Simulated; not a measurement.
# The Pb atom: HSE06 and PBE0 against PBE

Aim: see what exact exchange does to the levels and moments, and what it costs. PBE is run first for comparison.

Program: an electronic-structure code. Level of theory: DFT, plane waves (420 eV) with PBE-made PAW files, scalar-relativistic; functionals as named at each step. These are calculated values, not measurements.

## 1. The system in its box

Periodic box: 14.0 × 14.4 × 14.8 Å.

Coordinates:

```
Pb
1.0
    14.00000    0.00000    0.00000
     0.00000   14.40000    0.00000
     0.00000    0.00000   14.80000
Pb
1
Direct
  0.50000 0.50000 0.50000
```

## 2. PBE

The run with PBE.

File input.yaml:

```yaml
crystal:
  lattice:
    - [14.0, 0.0, 0.0]
    - [0.0, 14.4, 0.0]
    - [0.0, 0.0, 14.8]
  atoms:
    - { symbol: Pb, position: [0.5, 0.5, 0.5], spin: 2.0 }
  symmetry: { detect: false, time_reversal: true }
hamiltonian:
  xc: pbe
  pseudopotentials:
    kind: paw
    paw:
      Pb: "pseudopotentials/Pb.paw"
basis:
  ecutwfc: 420
  fft_grid_basis: typed
kpoints:
  mp_grid: { grid: [1, 1, 1], shift: [0, 0, 0] }
magnetization:
  spin_polarized: true
scf:
  occupations: { method: fermi_dirac, width: 0.01 }
output:
  write_density: true
  write_potential: true
  elf: true
  volumetric_format: npy
```

The run is started by

```console
$ dft run input.yaml --threads 4 --pin off --max-ram 10240MiB --backend cpu --events-out ev --progress --plain --runs-dir out
```

The program printed (excerpt; [...] marks lines left out):

```text
Warning: RAYON_NUM_THREADS=4 ignored (pool sized by the plan → 4); use --threads N
[...]
Pseudopotentials: kind: paw
Pseudopotential: Pb, paw, valence charge 14, recommended cutoff 420 eV (normal), <dir>
Functional definition: PBE
[...]
Crystal: 1 atoms, lattice volume = 2983.680 Å³
Basis set: ecut = 420 eV, 58327 PW (Γ)
Bands: 12, of which v1, the nominal top of the filled ones, is band 7 counted from 1 (6 counted from 0)
Symmetry: 1 space group operations
k-points: 1
[...]
Starting moments: Σ|m| = 2 μB on 1 of 1 site
[...]
SCF iter   1: F=—  HF=-11902.873831 eV  |F-HF|=—  |Δ(HF+E_count)|=         —  Δρ=7.05e-3 (↑7.03e-3 ↓7.05e-3)  dr2=1.32e-3  dr2_m=1.36e0  M=2.000 μB ∫|m|=2.000 μB  β_m=0.30  ethr=6.85e-6  ⟨swp⟩=7.0  Hψ=269  notcnv=0
[...]
spin=Collinear: Resta preconditioning applied to the charge; magnetization (m = ρ↑ − ρ↓) channel mixes plain (no charge-response kernel on spin).
[...]
spin-set hold released at iteration 2 (site moments show no strong build): the magnetisation degrees of freedom join the quasi-Newton model from the next iteration; the mixer history was kept
[...]
SCF iter  11: F=-11903.475808 eV  HF=-11903.475808 eV  |F-HF|=7.28e-12  |Δ(HF+E_count)|=   3.08e-8  Δρ=7.46e-8 (↑7.46e-8 ↓3.46e-8)  dr2=3.49e-10  dr2_m=4.82e-11  M=2.000 μB ∫|m|=2.000 μB  ethr=3.19e-11  ⟨swp⟩=6.0  Hψ=104  notcnv=0
[...]
iteration 11: the least curvature of the free energy that was read at this close is 0.379 (0.921 in the run's own bands): not negative
smearing (spin ↑): bands 6 to 8 share 2.000 electrons (bands counted from 0; each is filled to between 0.6662 and 0.6671 of a full level; at each k-point the levels lie within 3.9e-5 eV, against a smearing width of 0.0100 eV). The entropy term TS of this state is 0.0191 eV
WARN: The output density's exchange-correlation potential varies sharply where the density is thin. Do not read a vacuum level from v_tot or v_xc, or from such a field of the output density. On a cell that repeats whose density bears no net charge and no dipole along the vacuum's axis use [...]
SCF converged after 11 iterations
an eigenvalue changed by more than its tolerance at an iteration that met the thresholds in force, so the SCF went on 2 times, its first undamped step at iteration 10: the last check found none over its tolerance
Magnetization: 2.0000 μB (8.0000 up, 6.0000 down)
Absolute magnetization: 2.0218 μB (∫|ρ↑−ρ↓|, with the PAW one-centre terms)
Spin contamination: 0.0010 ħ² per cell (⟨S²⟩ above its minimum at these occupations)
Per-site moments (μB) at R_I (Å): [(1.9998045820459496, 5.775)]
Free energy (F): -11903.475808 eV
[...]
E sigma→0 (E₀):  -11903.466260 eV
Entropy (-TS):   -0.019095 eV (-19.095 meV/atom)
Fermi energy:    -3.769753 eV
[...]
--- Band table (eV) ---
  k-point 0 ↑: bands = ["-20.9646", "-20.9646", "-20.9645", "-20.9644", "-20.9644", "-12.2114", "-3.7767", "-3.7767", "-3.7767", "-0.6052", "0.3935", "0.4169"]
[...]
```

Run time: 35 s. Hardware: 4 threads of Arm Neoverse V1, shared host; peak memory 1.6 GiB.

Density in the ac plane at y = 0.500 (fractional), which holds Pb. It is the smooth PAW density of the valence electrons, not physical close to the nuclei.

Ten even steps from '0' (0.00 e/Å³) to '9' (10.34 e/Å³):
```
0000000000000000000000
0000000000000000000000
0000000000000000000000
0000000000000000000000
0000000000000000000000
0000000000000000000000
0000000000000000000000
0000000000000000000000
0000000000010000000000
0000000000292000000000
0000000000010000000000
0000000000000000000000
0000000000000000000000
0000000000000000000000
0000000000000000000000
0000000000000000000000
0000000000000000000000
0000000000000000000000
0000000000000000000000
0000000000000000000000
```
Columns run along a and rows up along c, over one cell in 22 and 20 even steps from the bottom left corner. Atoms in the plane (fractional): Pb at (0.50, 0.50).

Spin density (up less down) in the ac plane at y = 0.500 (fractional), which holds Pb.

Ten even steps from '0' (0.00 e/Å³) to '9' (0.09 e/Å³):
```
0000000000000000000000
0000000000000000000000
0000000000000000000000
0000000000000000000000
0000000000000000000000
0000000000000000000000
0000000000111000000000
0000000002454200000000
0000000015616510000000
0000000027090720000000
0000000015616510000000
0000000002454200000000
0000000000111000000000
0000000000000000000000
0000000000000000000000
0000000000000000000000
0000000000000000000000
0000000000000000000000
0000000000000000000000
0000000000000000000000
```
Columns run along a and rows up along c, over one cell in 22 and 20 even steps from the bottom left corner. Atoms in the plane (fractional): Pb at (0.50, 0.50).

## 3. HSE06 single point

The run with HSE06.

input.yaml, as its differences from that of step 2:

```diff
@@ -9,3 +9,3 @@
 hamiltonian:
-  xc: pbe
+  xc: hse06
   pseudopotentials:
@@ -23,6 +23 @@
   occupations: { method: fermi_dirac, width: 0.01 }
-output:
-  write_density: true
-  write_potential: true
-  elf: true
-  volumetric_format: npy
```

The run is started by

```console
$ dft run input.yaml --threads 4 --pin off --max-ram 10240MiB --backend cpu --events-out ev --progress --plain --runs-dir out
```

The program printed (excerpt; [...] marks lines left out):

```text
Warning: RAYON_NUM_THREADS=4 ignored (pool sized by the plan → 4); use --threads N
[...]
[... 2 set-up lines as earlier in the session ...]
Functional definition: HSE06
[...]
Crystal: 1 atoms, lattice volume = 2983.680 Å³
Basis set: ecut = 420 eV, 58327 PW (Γ)
Bands: 12, of which v1, the nominal top of the filled ones, is band 7 counted from 1 (6 counted from 0)
[... 1 set-up line as earlier in the session ...]
k-points: 1
[...]
Starting moments: Σ|m| = 2 μB on 1 of 1 site
[...]
SCF iter   1: F=—  HF=-11902.874328 eV  |F-HF|=—  |Δ(HF+E_count)|=         —  Δρ=7.09e-3 (↑7.00e-3 ↓7.09e-3)  dr2=1.60e-3  dr2_m=1.36e0  M=2.000 μB ∫|m|=2.000 μB  β_m=0.30  ethr=6.24e-5  ⟨swp⟩=20.0  Hψ=257  notcnv=4  reapply=2
[...]
this state was not tested for a lower state beside it, because the functional holds exact exchange (a hybrid, or Hartree-Fock), whose exchange loop this test does not read (fock_operator); the stability check (scf.self_checks: high) cannot read this state: a pseudopotential is PAW: the [...]
hybrid SCF converged: 8 outer / 170 inner (+100 warm-up), last move |dexx| = 2.20e-6 eV, tail = 2.66e-7 eV
Magnetization: 2.0000 μB (8.0000 up, 6.0000 down)
Absolute magnetization: 2.0341 μB (∫|ρ↑−ρ↓|, with the PAW one-centre terms)
Spin contamination: 0.0028 ħ² per cell (⟨S²⟩ above its minimum at these occupations)
Per-site moments (μB) at R_I (Å): [(1.9998630484357516, 5.775)]
Free energy (F): -11907.236514 eV
Frozen-core exchange: fock
[...]
E sigma→0 (E₀):  -11907.236514 eV
Fermi energy:    -3.744721 eV
[...]
--- Band table (eV) ---
  k-point 0 ↑: bands = ["-23.0517", "-22.9702", "-22.9702", "-22.7008", "-22.7008", "-13.1530", "-4.2417", "-4.2415", "-3.2548"]
[...]
  guard bands above this table: 3 of the run's 12 bands. The solve was not asked for them (output.publish_guard_bands: true or output.eigenvalues: true publishes all)
```

It took 2 min on 4 threads of Arm Neoverse V1, shared host; peak memory 2.4 GiB.

## 4. PBE0 single point

The run with PBE0.

input.yaml, as its differences from that of step 3:

```diff
@@ -9,3 +9,3 @@
 hamiltonian:
-  xc: hse06
+  xc: pbe0
   pseudopotentials:
```

The run is started by

```console
$ dft run input.yaml --threads 4 --pin off --max-ram 10240MiB --backend cpu --events-out ev --progress --plain --runs-dir out
```

The program printed (excerpt; [...] marks lines left out):

```text
Warning: RAYON_NUM_THREADS=4 ignored (pool sized by the plan → 4); use --threads N
[...]
[... 2 set-up lines as earlier in the session ...]
Functional definition: PBE0
[...]
Crystal: 1 atoms, lattice volume = 2983.680 Å³
Basis set: ecut = 420 eV, 58327 PW (Γ)
Bands: 12, of which v1, the nominal top of the filled ones, is band 7 counted from 1 (6 counted from 0)
[... 1 set-up line as earlier in the session ...]
k-points: 1
[...]
Starting moments: Σ|m| = 2 μB on 1 of 1 site
[...]
SCF iter   1: F=—  HF=-11902.874272 eV  |F-HF|=—  |Δ(HF+E_count)|=         —  Δρ=7.09e-3 (↑7.00e-3 ↓7.09e-3)  dr2=1.62e-3  dr2_m=1.36e0  M=2.000 μB ∫|m|=2.000 μB  β_m=0.30  ethr=6.27e-5  ⟨swp⟩=20.0  Hψ=256  notcnv=4  reapply=2
[...]
this state was not tested for a lower state beside it, because the functional holds exact exchange (a hybrid, or Hartree-Fock), whose exchange loop this test does not read (fock_operator); the stability check (scf.self_checks: high) cannot read this state: a pseudopotential is PAW: the [...]
hybrid SCF converged: 2 outer / 14 inner (+100 warm-up), last move |dexx| = 1.77e-6 eV, tail = 1.61e-7 eV
Magnetization: 2.0000 μB (8.0000 up, 6.0000 down)
Absolute magnetization: 2.0331 μB (∫|ρ↑−ρ↓|, with the PAW one-centre terms)
Spin contamination: 0.0028 ħ² per cell (⟨S²⟩ above its minimum at these occupations)
Per-site moments (μB) at R_I (Å): [(1.9998571147441908, 5.775)]
Free energy (F): -11904.196164 eV
Frozen-core exchange: fock
[...]
E sigma→0 (E₀):  -11904.196164 eV
Fermi energy:    -3.747488 eV
[...]
--- Band table (eV) ---
  k-point 0 ↑: bands = ["-23.4621", "-23.3806", "-23.3805", "-23.1122", "-23.1122", "-13.5556", "-4.6211", "-4.6202", "-2.8812"]
[...]
  guard bands above this table: 3 of the run's 12 bands. The solve was not asked for them (output.publish_guard_bands: true or output.eigenvalues: true publishes all)
```

Run time: 41 s. Hardware: 4 threads of Arm Neoverse V1, shared host; peak memory 2.6 GiB.

## 5. The functionals compared

```
functional            gap between levels  Fermi energy (eV)        magnetic state  SCF cycles  exchange loops  CPU time
       PBE  none (levels filled in part)             -3.770  total moment 2.00 μB          11               -   2.1 min
     HSE06                       0.99 eV             -3.745  total moment 2.00 μB         270               8   7.5 min
      PBE0                       1.74 eV             -3.747  total moment 2.00 μB         114               2   2.5 min
```

## 6. Outcome

```
                                   quantity                         value
                                   PBE: gap  none (levels filled in part)
                        PBE: magnetic state          total moment 2.00 μB
                                 HSE06: gap                       0.99 eV
                      HSE06: magnetic state          total moment 2.00 μB
          HSE06: SCF cycles, exchange loops                        270, 8
           HSE06: CPU time over that of PBE                           3.5
                                  PBE0: gap                       1.74 eV
                       PBE0: magnetic state          total moment 2.00 μB
           PBE0: SCF cycles, exchange loops                        114, 2
            PBE0: CPU time over that of PBE                           1.2
HSE06: above the element's usual form (fcc)                  2.79 eV/atom
```

In words: HSE06 cost 3.5 times the CPU time of PBE. PBE0 gives a gap of 1.74 eV. HSE06 needed 8 outer loops of the exchange operator. The atom lies 2.79 eV above the element's usual form under HSE06 (from a run of its own). Absolute energies differ from functional to functional, by eV per atom at times, and say nothing by themselves.
